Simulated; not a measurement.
# Ti3As: one candidate structure, part 2 of 2

Aim: relax Ti3As from this start, TiAl3 (D0_22) type (I4/mmm, No. 139), and see where it ends.

DFT PBE, scalar-relativistic, plane waves, PAW. The steps go on from the part before.

## Step 4: Variant: occupations.width 0.3

input.yaml reads:

```yaml
crystal:
  lattice:
    - [-1.9383668592, 1.9383668592, 4.2844744911]
    - [1.9383668592, -1.9383668592, 4.2844744911]
    - [1.9383668592, 1.9383668592, -4.2844744911]
  atoms:
    - { symbol: Ti, position: [0.5, 0.5, 0.0] }
    - { symbol: Ti, position: [0.25, 0.75, 0.5] }
    - { symbol: Ti, position: [0.75, 0.25, 0.5] }
    - { symbol: As, position: [0.0, 0.0, 0.0] }
basis:
  ecutwfc: 420
kpoints:
  mp_grid: { grid: [16, 16, 16] }
hamiltonian:
  xc: pbe
scf:
  occupations: { method: gaussian, width: 0.3 }
output:
  forces: true
  eigenvalues: true
  stress: true
```

The run is started by

```sh
$ dft run input.yaml --threads 1 --pin off --max-ram 2560MiB --backend cpu --events-out ev --progress --plain --runs-dir out
```

Log, shortened:

```text
Warning: RAYON_NUM_THREADS=1 ignored (pool sized by the plan → 1); use --threads N
[...]
Pseudopotentials: kind: paw
Pseudopotential: Ti, paw, valence charge 12, recommended cutoff 420 eV (normal), Ti.paw
Pseudopotential: As, paw, valence charge 15, recommended cutoff 420 eV (normal), As.paw
Functional definition: PBE
[...]
Crystal: 4 atoms, lattice volume = 64.392 Å³
Basis set: ecut = 420 eV, 1291 PW (Γ), exchange–correlation on 72×72×72 points (8 copies of the dense FFT grid, shifted against one another)
Bands: 31, of which v1, the nominal top of the filled ones, is band 26 counted from 1 (25 counted from 0)
Symmetry: 16 space group operations
Space group: I4/mmm (ITA 139), of the structure as read, at distance tolerance 4.0e-5 Å
k-points: 349 of 4096
[...]
SCF iter   1: F=—  HF=-12357.014507 eV  |F-HF|=—  |Δ(HF+E_count)|=         —  Δρ=4.53e-3  dr2=8.59e-3  ethr=1.77e-3  ⟨swp⟩=4.5  Hψ=39894  notcnv=0
[...]
SCF iter   7: F=-12357.013438 eV  HF=-12357.013438 eV  |F-HF|=3.94e-9  |Δ(HF+E_count)|=   1.60e-8  Δρ=3.89e-6  dr2=7.05e-9  ethr=1.96e-10  ⟨swp⟩=4.5  Hψ=36088  notcnv=0
[...]
SCF converged after 7 iterations
Free energy (F): -12357.013438 eV
[...]
E sigma→0 (E₀):  -12356.896446 eV
Entropy (-TS):   -0.233985 eV (-58.496 meV/atom)
Fermi energy:    14.986614 eV
[...]
--- Forces (eV/Å), atoms counted from 1 ---
  atom   1  Ti     0.00000000     0.00000000     0.00000000
  atom   2  Ti     0.00000000    -0.00000000     0.00000000
  atom   3  Ti    -0.00000000    -0.00000000     0.00000000
  atom   4  As    -0.00000000     0.00000000     0.00000000
[...]
--- Stress (GPa, compression-positive) ---
        0.130425      -0.000000       0.000000
       -0.000000       0.130425      -0.000000
        0.000000      -0.000000       0.421828
  P = ⅓ Tr σ = 0.2276 GPa (2.276 kbar)
--- Band table (eV; the first three rows and the last of 349) ---
[...]
```

Run time: 52 s. Hardware: 1 thread of Intel Xeon Platinum 8259CL at 2.50GHz (Skylake/Cascade Lake), shared host; peak memory 0.79 GiB.

```csv
run,ending,energy change,pressure (GPa),gap (eV),force (eV/Å),cycles,time
step 3,converged,0,0.0,0.00,0.00,-,4.2 min
variant,converged,-2.8 meV/atom (σ→0),0.2,0.00,0.00,7,52 s
```

Changing the smearing moves the energy by -2.8 meV/atom (σ→0 values).

## Step 5: Results

The summary covers parts 1 to 2. Changes of volume or cell count from the first structure of part 1.

Formation energies count from the elements, computed with the same settings in runs not shown here.

| quantity | value |
| --- | --- |
| cell (conventional) | a = 3.877 Å, b = 3.877 Å, c = 8.569 Å, α = 90.00°, β = 90.00°, γ = 90.00° |
| space group | I4/mmm (No. 139) |
| volume | 16.10 Å³/atom |
| gap on the mesh | none (metal) |
| formation energy from the elements | -0.437 eV/atom |

In words: The space group stayed I4/mmm, and from the first guess the volume went from 15.88 to 16.10 Å³/atom. With -0.44 eV/atom it lies under the elements, which doesn't yet make it stable against other compounds of them.
